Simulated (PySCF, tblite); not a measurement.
# C₆H₁₀FGaO: geometry, infrared bands and NMR shifts

What infrared bands and NMR shifts should C₆H₁₀FGaO (`C=C(C)/C(F)=[C](\[GaH2])OC`) show?

Programs: tblite 0.8.0 and PySCF 2.14.0, with density-fitted response routines of our own. Each step states its level of theory. These are calculated values for one molecule in the gas phase, unless marked as measured. Atoms count from 0, in the outputs and in this text.

## 1. The starting structure

19 atoms, charge 0, multiplicity 1; geometry from: force field or distance geometry start.

Bonds of the start (Å): C0–C1 1.34, C1–C2 1.47, C1–C3 1.44, C3–F4 1.38, C3–C5 1.30, C5–Ga6 2.12, C5–O7 1.38, O7–C8 1.42, C0–H9 1.10, C0–H10 1.07, C2–H11 1.12, C2–H12 1.15, C2–H13 1.10, Ga6–H14 1.55, Ga6–H15 1.61, C8–H16 1.12, C8–H17 1.13, C8–H18 1.12.

## 2. Geometry optimisation with GFN2-xTB

Job settings and geometry (Å):

```
{"job": {"kind": "relax", "xc": "GFN2-xTB", "basis": "xTB"}, "charge": 0, "multiplicity": 1}
C     -1.141200    -2.475700     0.006400
C     -0.961500    -1.161100     0.173300
C     -1.851300    -0.504400     1.146100
C      0.106000    -0.560000    -0.591600
F      0.817300    -1.403600    -1.413500
C      0.478900     0.681800    -0.584300
Ga    -0.497100     2.108500     0.641900
O      1.509200     1.228900    -1.320000
C      2.882800     1.150400    -0.980500
H     -1.950600    -2.968100     0.573500
H     -0.564300    -3.075800    -0.663400
H     -2.487900     0.234300     0.604600
H     -2.608100    -1.297100     1.479500
H     -1.358200    -0.075400     2.030800
H     -1.971700     2.591000     0.696900
H     -0.111600     2.226800     2.198300
H      3.533200     1.666500    -1.726700
H      3.101200     0.042600    -0.962900
H      3.065000     1.599600     0.024000
```

On the command line:

```
OMP_NUM_THREADS=1 python probes_run.py task.json out
```

The driver reads the jobs from task.json and runs them one after another.

Log:

```text
step      E/eV     max force
  0    -756.99121    3.639
  1    -757.26713    2.158
  2    -757.39461    0.758
  3    -757.47158    0.617
  4    -757.53863    0.622
  5    -757.57197    0.496
  6    -757.60682    0.639
  7    -757.64723    0.773
  8    -757.68108    0.531
  9    -757.69806    0.290
 10    -757.71184    0.307
 11    -757.73122    0.396
 12    -757.75329    0.458
 13    -757.77258    0.348
 14    -757.78784    0.292
 15    -757.80390    0.325
 16    -757.82651    0.494
 17    -757.85458    0.446
 18    -757.87676    0.366
 19    -757.89135    0.287
 20    -757.90555    0.300
 21    -757.92172    0.363
 22    -757.94007    0.367
 23    -757.95832    0.347
 24    -757.97707    0.390
 25    -757.99907    0.410
 26    -758.02534    0.532
 27    -758.04249    0.518
 28    -758.07308    0.433
 29    -758.09465    0.235
 30    -758.10991    0.303
 31    -758.11960    0.304
 32    -758.12796    0.227
 33    -758.13476    0.223
 34    -758.14127    0.254
 35    -758.14761    0.219
 36    -758.15316    0.178
 37    -758.15833    0.197
 38    -758.16425    0.255
 39    -758.17276    0.327
 40    -758.18274    0.289
 41    -758.19257    0.222
 42    -758.20105    0.224
 43    -758.20814    0.225
 44    -758.21424    0.250
 45    -758.21994    0.203
 46    -758.22437    0.192
 47    -758.22803    0.171
 48    -758.23177    0.187
 49    -758.23616    0.186
 50    -758.24050    0.216
 51    -758.24404    0.183
 52    -758.24694    0.154
 53    -758.25001    0.152
 54    -758.25321    0.179
 55    -758.25568    0.130
 56    -758.25701    0.066
 57    -758.25788    0.072
 58    -758.25877    0.079
 59    -758.25995    0.093
 60    -758.26101    0.078
 61    -758.26184    0.060
 62    -758.26269    0.058
 63    -758.26387    0.076
 64    -758.26556    0.111
 65    -758.26774    0.144
 66    -758.27025    0.155
 67    -758.27320    0.143
 68    -758.27615    0.147
 69    -758.27913    0.141
 70    -758.28171    0.163
 71    -758.28436    0.159
 72    -758.28644    0.121
 73    -758.28851    0.130
 74    -758.29028    0.094
 75    -758.29187    0.097
 76    -758.29318    0.083
 77    -758.29473    0.102
 78    -758.29662    0.084
 79    -758.29832    0.075
 80    -758.29974    0.085
 81    -758.30127    0.091
 82    -758.30315    0.092
 83    -758.30535    0.112
 84    -758.30740    0.119
 85    -758.30947    0.139
 86    -758.31215    0.137
 87    -758.31863    0.233
 88    -758.32578    0.247
 89    -758.33350    0.260
 90    -758.34452    0.228
 91    -758.35083    0.426
 92    -758.35580    0.433
 93    -758.36318    0.138
 94    -758.36709    0.159
 95    -758.37089    0.214
 96    -758.37469    0.169
 97    -758.37930    0.132
 98    -758.38178    0.171
 99    -758.38491    0.103
100    -758.38660    0.092
101    -758.38943    0.080
102    -758.39067    0.115
103    -758.39252    0.103
104    -758.39390    0.091
105    -758.39547    0.071
106    -758.39688    0.086
107    -758.39863    0.089
108    -758.40035    0.087
109    -758.40219    0.090
110    -758.40394    0.094
111    -758.40572    0.091
112    -758.40736    0.078
113    -758.40890    0.068
114    -758.40990    0.077
115    -758.41079    0.074
116    -758.41153    0.063
117    -758.41225    0.062
118    -758.41295    0.050
119    -758.41362    0.074
120    -758.41433    0.061
121    -758.41528    0.062
122    -758.41660    0.068
123    -758.41751    0.076
124    -758.41850    0.064
125    -758.41942    0.057
126    -758.42033    0.056
127    -758.42099    0.051
128    -758.42144    0.050
129    -758.42185    0.044
130    -758.42225    0.041
131    -758.42275    0.065
132    -758.42349    0.076
133    -758.42454    0.073
134    -758.42589    0.072
135    -758.42708    0.069
136    -758.42790    0.067
137    -758.42846    0.046
138    -758.42898    0.052
139    -758.42945    0.058
140    -758.42981    0.050
141    -758.43013    0.045
142    -758.43059    0.045
143    -758.43113    0.049
144    -758.43197    0.059
145    -758.43270    0.067
146    -758.43327    0.061
147    -758.43377    0.053
148    -758.43423    0.063
149    -758.43466    0.054
150    -758.43508    0.056
151    -758.43559    0.050
152    -758.43608    0.050
153    -758.43648    0.041
154    -758.43669    0.031
155    -758.43681    0.019
156    -758.43691    0.020
157    -758.43701    0.022
158    -758.43709    0.020
159    -758.43715    0.017
160    -758.43720    0.017
161    -758.43727    0.017
162    -758.43736    0.028
163    -758.43746    0.029
164    -758.43753    0.017
165    -758.43756    0.009
```

The steps of the relaxation: (not every step is listed)

```csv
step,energy from step 0 (eV),largest force (eV/Å)
0,0.0000,3.6386
1,-0.2759,2.1583
2,-0.4034,0.7577
3,-0.4804,0.6166
4,-0.5474,0.6217
5,-0.5808,0.4962
6,-0.6156,0.6388
7,-0.6560,0.7731
8,-0.6899,0.5313
23,-0.9671,0.3470
38,-1.1730,0.2549
53,-1.2588,0.1518
68,-1.2849,0.1475
83,-1.3141,0.1123
98,-1.3906,0.1708
113,-1.4177,0.0681
128,-1.4302,0.0502
143,-1.4399,0.0493
158,-1.4459,0.0204
160,-1.4460,0.0173
161,-1.4461,0.0173
162,-1.4461,0.0279
163,-1.4462,0.0294
164,-1.4463,0.0171
165,-1.4463,0.0086
```

Distances of close pairs at the start and the end, largest changes first:

```csv
bond,before (Å),after (Å),change (Å)
C5–Ga6,2.119,2.001,-0.118
C2–H12,1.146,1.086,-0.059
Ga6–H15,1.608,1.560,-0.048
C3–C5,1.297,1.336,+0.040
C8–H17,1.129,1.093,-0.037
Ga6–H14,1.553,1.585,+0.032
C0–H9,1.104,1.076,-0.028
C8–H16,1.116,1.089,-0.027
```

The end geometry stands in the next job.

## 3. Harmonic vibrations with GFN2-xTB

Job settings and geometry (Å):

```
{"job": {"kind": "ir", "xc": "GFN2-xTB", "basis": "xTB"}, "charge": 0, "multiplicity": 1}
C     -1.000193    -2.668478    -0.034656
C     -0.908879    -1.358969     0.198111
C     -2.000246    -0.591190     0.877048
C      0.268877    -0.598475    -0.196106
F      1.230840    -1.349416    -0.831999
C      0.428704     0.709802     0.024088
Ga    -0.482988     2.293340     0.839466
O      1.492345     1.524442    -0.301784
C      2.627165     1.006614    -0.973747
H     -1.869728    -3.231097     0.256942
H     -0.212013    -3.217521    -0.519526
H     -2.354467     0.222878     0.233455
H     -2.832945    -1.249661     1.108253
H     -1.630470    -0.141673     1.806614
H     -1.921191     2.394494     1.496725
H      0.383261     3.589062     0.784553
H      3.303329     1.848219    -1.115883
H      2.350242     0.589987    -1.945029
H      3.118554     0.236892    -0.374102
```

Log:

```text
mode    cm-1     km/mol
  1      64.5      0.01
  2      71.0      4.12
  3     105.4      0.55
  4     131.3      5.20
  5     136.3      2.64
  6     185.4      6.26
  7     221.2      0.55
  8     251.2     12.19
  9     253.9      4.80
 10     284.7      0.39
 11     297.0     25.68
 12     324.5      2.08
 13     408.8      3.01
 14     429.3     38.58
 15     463.3    120.29
 16     466.0     26.49
 17     527.8     59.66
 18     541.6      6.55
 19     621.8     31.40
 20     705.8      0.02
 21     759.5    298.25
 22     882.2      5.03
 23     884.9     31.37
 24     936.6     53.79
 25     966.2     34.49
 26     997.2      3.10
 27    1027.8      1.50
 28    1069.4     59.67
 29    1100.0    198.70
 30    1117.3      2.97
 31    1166.2     16.43
 32    1314.5      6.71
 33    1376.4      2.46
 34    1398.8      0.11
 35    1411.2      1.98
 36    1444.7     17.70
 37    1449.4      9.96
 38    1464.2      6.44
 39    1473.8      8.02
 40    1561.7    414.18
 41    1625.7    166.22
 42    1668.7    202.12
 43    1671.9    294.45
 44    2906.9     19.49
 45    2923.1     51.85
 46    2972.0     20.29
 47    2979.0     15.81
 48    3025.6     15.64
 49    3051.5     17.64
 50    3115.3      9.62
 51    3144.1     25.48
```

The strongest bands and the atoms that carry them (share of the mass-weighted mode):

```csv
cm⁻¹,km/mol,atoms
463,120.3,"H15 36 %, H14 30 %, C5 16 %"
760,298.2,"H14 50 %, H15 47 %"
1069,59.7,"C3 49 %, F4 10 %"
1100,198.7,"O7 51 %, C5 19 %, C8 18 %"
1562,414.2,H14 95 %
1626,166.2,"C5 47 %, C3 46 %"
1669,202.1,"H15 36 %, C1 33 %, C0 25 %"
1672,294.4,"H15 60 %, C1 19 %, C0 14 %"
```

## 4. Nuclear shieldings: PBE0/pcSseg-1

Settings changed since step 3:

```diff
@@ -1,2 +1,2 @@
-{"job": {"kind": "ir", "xc": "GFN2-xTB", "basis": "xTB"}, "charge": 0, "multiplicity": 1}
+{"job": {"kind": "nmr", "xc": "PBE0", "basis": "pcSseg-1"}, "charge": 0, "multiplicity": 1}
 C     -1.000193    -2.668478    -0.034656
```

Level: GIAO PBE0/pcSseg-1 NMR shielding, non-relativistic, gas phase.

Log:

```text
coarse grid: 73696 points
cycle   1  E = -2333.3828443834  dE =  5.881e-01  |g| = 1.135e+00  |ddm| = 4.153e+00
cycle   2  E = -2333.2564500268  dE =  1.264e-01  |g| = 1.446e+00  |ddm| = 1.602e+00
cycle   3  E = -2333.5109701915  dE = -2.545e-01  |g| = 2.383e-01  |ddm| = 1.084e+00
cycle   4  E = -2333.5209287155  dE = -9.959e-03  |g| = 9.544e-02  |ddm| = 2.519e-01
cycle   5  E = -2333.5224309392  dE = -1.502e-03  |g| = 1.923e-02  |ddm| = 8.590e-02
cycle   6  E = -2333.5224972706  dE = -6.633e-05  |g| = 9.181e-03  |ddm| = 2.495e-02
cycle   7  E = -2333.5225151437  dE = -1.787e-05  |g| = 2.071e-03  |ddm| = 9.131e-03
cycle   8  E = -2333.5225161284  dE = -9.847e-07  |g| = 7.302e-04  |ddm| = 2.283e-03
final grid: 157072 points
cycle   9  E = -2333.5225572550  dE =  2.187e-07  |g| = 1.260e-03  |ddm| = 3.156e-03
cycle  10  E = -2333.5225563292  dE =  9.258e-07  |g| = 2.252e-03  |ddm| = 3.136e-03
cycle  11  E = -2333.5225576616  dE = -1.332e-06  |g| = 1.849e-04  |ddm| = 2.050e-03
cycle  12  E = -2333.5225576685  dE = -6.874e-09  |g| = 2.111e-05  |ddm| = 1.700e-04
cycle  13  E = -2333.5225576686  dE = -9.686e-11  |g| = 9.338e-06  |ddm| = 3.064e-05
converged SCF energy = -2333.5225576686

GIAO shielding tensors (ppm)
atom      isotropic    diamagn.    paramagn.     s11        s22        s33       span
  0 C       70.197     249.433    -179.236    -26.991     76.013    161.569    188.559
  1 C       43.042     263.557    -220.514    -72.468     48.264    153.330    225.797
  2 C      156.486     247.179     -90.693    147.436    152.188    169.833     22.397
  3 C       28.439     251.312    -222.873    -32.711     49.272     68.756    101.467
  4 F      325.107     478.180    -153.072    251.857    307.468    415.997    164.141
  5 C       26.105     259.836    -233.731    -28.765      1.431    105.649    134.414
  6 Ga    1197.793    2637.870   -1440.078    988.836   1239.598   1364.944    376.108
  7 O      208.343     399.619    -191.276    115.137    224.158    285.734    170.597
  8 C      126.164     244.084    -117.920     98.884    102.047    177.562     78.678
  9 H       26.475      29.659      -3.184     24.007     25.019     30.400      6.393
 10 H       26.045      31.759      -5.714     23.573     23.796     30.768      7.195
 11 H       29.490      30.376      -0.886     25.453     29.457     33.560      8.107
 12 H       29.521      29.152       0.369     25.252     28.697     34.614      9.363
 13 H       29.527      30.200      -0.673     25.522     29.434     33.625      8.103
 14 H       24.936      27.308      -2.373     19.531     21.615     33.660     14.130
 15 H       25.330      28.754      -3.424     19.972     21.888     34.129     14.158
 16 H       27.869      28.171      -0.302     23.681     26.262     33.664      9.984
 17 H       27.458      30.110      -2.652     23.512     26.541     32.322      8.810
 18 H       27.463      29.981      -2.518     23.537     26.501     32.351      8.814
```

It took 2.4 min on 1 thread of Intel Xeon at 2.50GHz, shared host; peak memory 1.1 GiB.

Shifts follow as δ = σ(reference) − σ, with reference shieldings (ppm) from runs at the same level and on the same kind of geometry: 1H TMS 31.72, 13C TMS 186.9, 19F CFCl3 170.9, 17O H2O 336.1. The references are single molecules in the gas phase, so shifts against H2O, NH3, PH3, H3PO4 or CFCl3 are not on the usual liquid scales and can be off by tens of ppm. Atoms listed in one row are averaged.

```csv
atoms,environment,σ (ppm),δ (ppm)
C5,alkene carbon bearing oxygen,26.1,160.8
C3,β carbon of an enol-ether or enamine type C=C,28.4,158.5
C1,fully substituted alkene carbon,43.0,143.9
C0,terminal =CH2 carbon,70.2,116.7
C8,methyl carbon bonded to O,126.2,60.8
C2,allylic methyl carbon,156.5,30.4
"H14, H15",hydrogen on a Ga bonded to C,25.13,6.58
H10,hydrogen on a terminal =CH2 carbon,26.05,5.67
H9,hydrogen on a terminal =CH2 carbon,26.48,5.24
"H16, H17, H18",hydrogen on a methyl carbon bonded to O,27.60,4.12
"H11, H12, H13",hydrogen on an allylic methyl carbon,29.51,2.20
F4,vinylic fluorine,325.1,-154.2
Ga6,"Ga bonded to C, 2 H",1198,–
O7,ether oxygen,208.3,127.7
```

Charges from the same density, by scheme (e):

```csv
atoms,Mulliken,IAO,Hirshfeld,ESP fit
C0,-0.03,-0.33,-0.11,-0.47
C1,-0.51,0.00,-0.01,0.14
C2,-0.14,-0.40,-0.12,-0.46
C3,0.37,0.21,0.05,0.08
F4,-0.31,-0.29,-0.07,-0.16
C5,-0.19,-0.14,-0.08,-0.11
Ga6,0.54,0.56,0.43,0.71
O7,-0.54,-0.31,-0.11,-0.13
C8,-0.02,-0.21,-0.04,-0.37
```

Mayer bond orders: C0–C1 1.91, C1–C2 1.07, C1–C3 1.07, C3–F4 0.91, C3–C5 1.63, C5–Ga6 0.69, C5–O7 0.88, O7–C8 0.87.

## 5. Summary of results

| quantity | value |
| --- | --- |
| strongest single infrared mode (GFN2-xTB) | 1562 cm⁻¹, 414 km/mol |
| zero-point energy (GFN2-xTB) | 84.9 kcal/mol |
| 13C shifts against TMS (PBE0/pcSseg-1) | 160.8, 158.5, 143.9, 116.7, 60.8, 30.4 ppm |
| 1H shifts against TMS (PBE0/pcSseg-1, means over atoms taken as alike) | 6.58, 5.67, 5.24, 4.12, 2.20 ppm |
| 19F shifts against CFCl3 (PBE0/pcSseg-1) | -154.2 ppm |
| 17O shifts against H2O (PBE0/pcSseg-1) | 127.7 ppm |
| shieldings of Ga (PBE0/pcSseg-1) | Ga6 1197.8 ppm |

What this shows: The optimisation took 165 steps and gained 1.446 eV; among the close pairs (by a distance rule), C5–Ga6 changed most, from 2.119 to 2.001 Å. No mode is imaginary among the 51: a minimum at this level. The strongest single mode, at 1562 cm⁻¹, moves mainly H14. Unscaled tight-binding wavenumbers are off by several per cent, some by more. Its intensities can rank the bands wrongly. At PBE0/pcSseg-1: The largest span, 376 ppm, is at Ga6, where the paramagnetic term is -1440 ppm. Spin-orbit coupling is left out, which matters for shieldings and couplings at and beside the heavy atoms.
